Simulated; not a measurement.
# CH₆InN (built from SMILES [CH3][InH][NH2]; bonds differ from it in a structure shown): a barrier at many levels of theory

How high is the barrier of this step (H2–H4 formed, In1–H2 broken, N3–H4 broken), and how far do cheaper methods land from CCSD(T)?

Program: an electronic-structure code, Gaussian basis. Level of theory: single points in def2-TZVPP on PBE0-D4/def2-TZVP structures. These are calculated values, not measurements.

Levels: SPW92, PBE-D4, BLYP-D4, r2SCAN-D4, B97M-V, PBE0-D4, B3LYP-D4, r2SCAN0-D4, BHLYP-D4, CAM-B3LYP-D4, wB97X-V, wB97M-V, B2PLYP, PBE-QIDH, RPA on PBE, Hartree-Fock, MP2, CCSD, CCSD(T). The reference is CCSD(T) at the basis limit, from triple and quadruple zeta. Zero-point energies come from PBE0-D4 vibrations.

Cores are frozen in the correlated methods. Filled d shells of the heavier atoms are correlated. Core potentials replace the inner electrons past krypton, and spin-orbit coupling is left out. B3LYP uses VWN-RPA correlation. B2PLYP carries no dispersion term here.

43 further runs of the same task are left out: 1 that didn't finish, 42 set aside as unsound or not needed. Runs told in other sessions of the task aren't counted.

**1. The three structures**

Charge 0, multiplicity 1. The folders r, ts and p hold the start, the saddle and the end; their coordinates stand in the first inputs.

```csv
pair,r (Å),ts (Å),p (Å)
H2–H4,3.371,0.962,0.751
In1–H2,1.717,2.205,3.134
N3–H4,1.006,1.407,2.613
```

**2. SPW92/def2-TZVPP**

Input file r/in.yaml:

```yaml
crystal:
  periodic: [false, false, false]
  atoms:
    - {symbol: In, position_ang: [-0.408499, -0.687193, -0.271967]}
    - {symbol: H, position_ang: [-1.134157, -2.182437, -0.703402]}
    - {symbol: N, position_ang: [-1.131732, 0.903419, -1.273520]}
    - {symbol: H, position_ang: [-1.855689, 0.856608, -1.970708]}
    - {symbol: C, position_ang: [1.132369, -0.240854, 1.150349]}
    - {symbol: H, position_ang: [-0.817313, 1.850116, -1.140719]}
    - {symbol: H, position_ang: [1.352312, 0.827002, 1.149743]}
    - {symbol: H, position_ang: [0.818970, -0.536685, 2.153076]}
    - {symbol: H, position_ang: [2.043639, -0.789978, 0.907147]}
basis:
  gaussian: {orbitals: def2-TZVPP}
hamiltonian: {xc: lda}
```

Input file ts/in.yaml:

```yaml
crystal:
  periodic: [false, false, false]
  atoms:
    - {symbol: In, position_ang: [-0.140226, 0.324406, -0.110791]}
    - {symbol: H, position_ang: [-1.173835, -1.230747, -1.284281]}
    - {symbol: N, position_ang: [-1.449842, 1.014922, -1.365020]}
    - {symbol: H, position_ang: [-1.521317, -0.376894, -1.560149]}
    - {symbol: C, position_ang: [1.307762, -0.339410, 1.283756]}
    - {symbol: H, position_ang: [-1.689528, 1.991316, -1.525262]}
    - {symbol: H, position_ang: [2.230675, 0.228857, 1.168204]}
    - {symbol: H, position_ang: [0.931380, -0.217472, 2.299381]}
    - {symbol: H, position_ang: [1.504831, -1.394977, 1.094162]}
basis:
  gaussian: {orbitals: def2-TZVPP}
hamiltonian: {xc: lda}
```

Input file p/in.yaml:

```yaml
crystal:
  periodic: [false, false, false]
  atoms:
    - {symbol: In, position_ang: [-0.103483, 0.816174, -0.023365]}
    - {symbol: H, position_ang: [-1.148952, -1.831642, -1.334101]}
    - {symbol: N, position_ang: [-1.397104, 1.413674, -1.271662]}
    - {symbol: H, position_ang: [-1.442306, -1.181565, -1.570137]}
    - {symbol: C, position_ang: [1.223517, -0.266232, 1.210421]}
    - {symbol: H, position_ang: [-1.493672, 2.430598, -1.274161]}
    - {symbol: H, position_ang: [2.228742, 0.147781, 1.131918]}
    - {symbol: H, position_ang: [0.893586, -0.221661, 2.248186]}
    - {symbol: H, position_ang: [1.239570, -1.307125, 0.882900]}
basis:
  gaussian: {orbitals: def2-TZVPP}
hamiltonian: {xc: lda}
```

One command serves all of them, each in its own folder.

The run is started by

```
$ dft run in.yaml --threads 4 --pin off --events-out ev --progress --plain --max-ram 9574MiB
```

Further steps of the session: PBE-D4/def2-TZVPP; BLYP-D4/def2-TZVPP; r2SCAN-D4/def2-TZVPP; B97M-V/def2-TZVPP; PBE0-D4/def2-TZVPP; B3LYP-D4/def2-TZVPP; r2SCAN0-D4/def2-TZVPP; BHLYP-D4/def2-TZVPP; CAM-B3LYP-D4/def2-TZVPP; wB97X-V/def2-TZVPP; wB97M-V/def2-TZVPP; B2PLYP/def2-TZVPP; PBE-QIDH/def2-TZVPP; RPA on PBE/def2-TZVPP; CCSD(T)/def2-TZVPP; MP2/def2-QZVPP; SPW92/def2-SVP; PBE-D4/def2-SVP; PBE0-D4/def2-SVP; wB97M-V/def2-SVP; CCSD(T)/def2-SVP; Vibrations of the start structure; Vibrations of the end structure.

Before running it: what results should come out? Wanted: barrier, CCSD(T)/CBS; reverse barrier, CCSD(T)/CBS; step energy, CCSD(T)/CBS; barrier with zero-point energy; step energy with zero-point energy; imaginary mode at the saddle; largest T1 diagnostic.

**Answer**, as computed:

```
                          quantity           value
              barrier, CCSD(T)/CBS   69.0 kcal/mol
      reverse barrier, CCSD(T)/CBS   18.6 kcal/mol
          step energy, CCSD(T)/CBS  +50.4 kcal/mol
    barrier with zero-point energy   65.4 kcal/mol
step energy with zero-point energy  +46.9 kcal/mol
      imaginary mode at the saddle      1377i cm⁻¹
             largest T1 diagnostic           0.024
```

In words: PBE0-D4 is the best functional here (-0.2 kcal/mol from CCSD(T)/CBS); SPW92 is the worst (-9.0 kcal/mol). By rung, the mean size of the error is: LDA 9.0, GGA 8.2, meta-GGA 2.2, hybrid 3.0, range-separated hybrid 4.8, double hybrid 2.0 kcal/mol. The double hybrids carry no dispersion term here, unlike the levels marked D4 or V. PBE-D4 gives a barrier 8.4 kcal/mol too low, outside chemical accuracy (1 kcal/mol). Every functional without exact exchange puts the forward barrier too low. The barrier rises with the share of exact exchange, from BLYP-D4 through B3LYP-D4 to BHLYP-D4 (-8.1, -1.2, +8.1 kcal/mol). Hartree-Fock, with no correlation, is off by +20.9 kcal/mol. Zero-point motion lowers the barrier by 3.5 kcal/mol. The restricted Hartree–Fock reference is unstable towards an unrestricted one at one or more of these structures.

Cost: 113 of the runs behind this (inputs of 2 to 9 atoms) took 0.1 to 97 s of wall time each (median 2.1 s), on 4 threads of Arm Neoverse V1. Of these: CCSD(T)/def2-QZVPP (2 atoms), 0.15 s; BLYP-D4/def2-TZVPP (5 runs, 2 to 9 atoms), 0.1 to 1.4 s each; CAM-B3LYP-D4/def2-TZVPP (5 runs, 2 to 9 atoms), 0.15 to 2 s each; wB97M-V/def2-SVP (3 runs, 9 atoms), 2.9 s each; B97M-V/def2-TZVPP (5 runs, 2 to 9 atoms), 0.15 to 7 s each; PBE0-D4/def2-TZVP vibrational analysis (5 runs, 2 to 9 atoms), 0.2 to 71 s each. Each time covers all that its run computed. The hosts were shared with other jobs. The program was a development build.
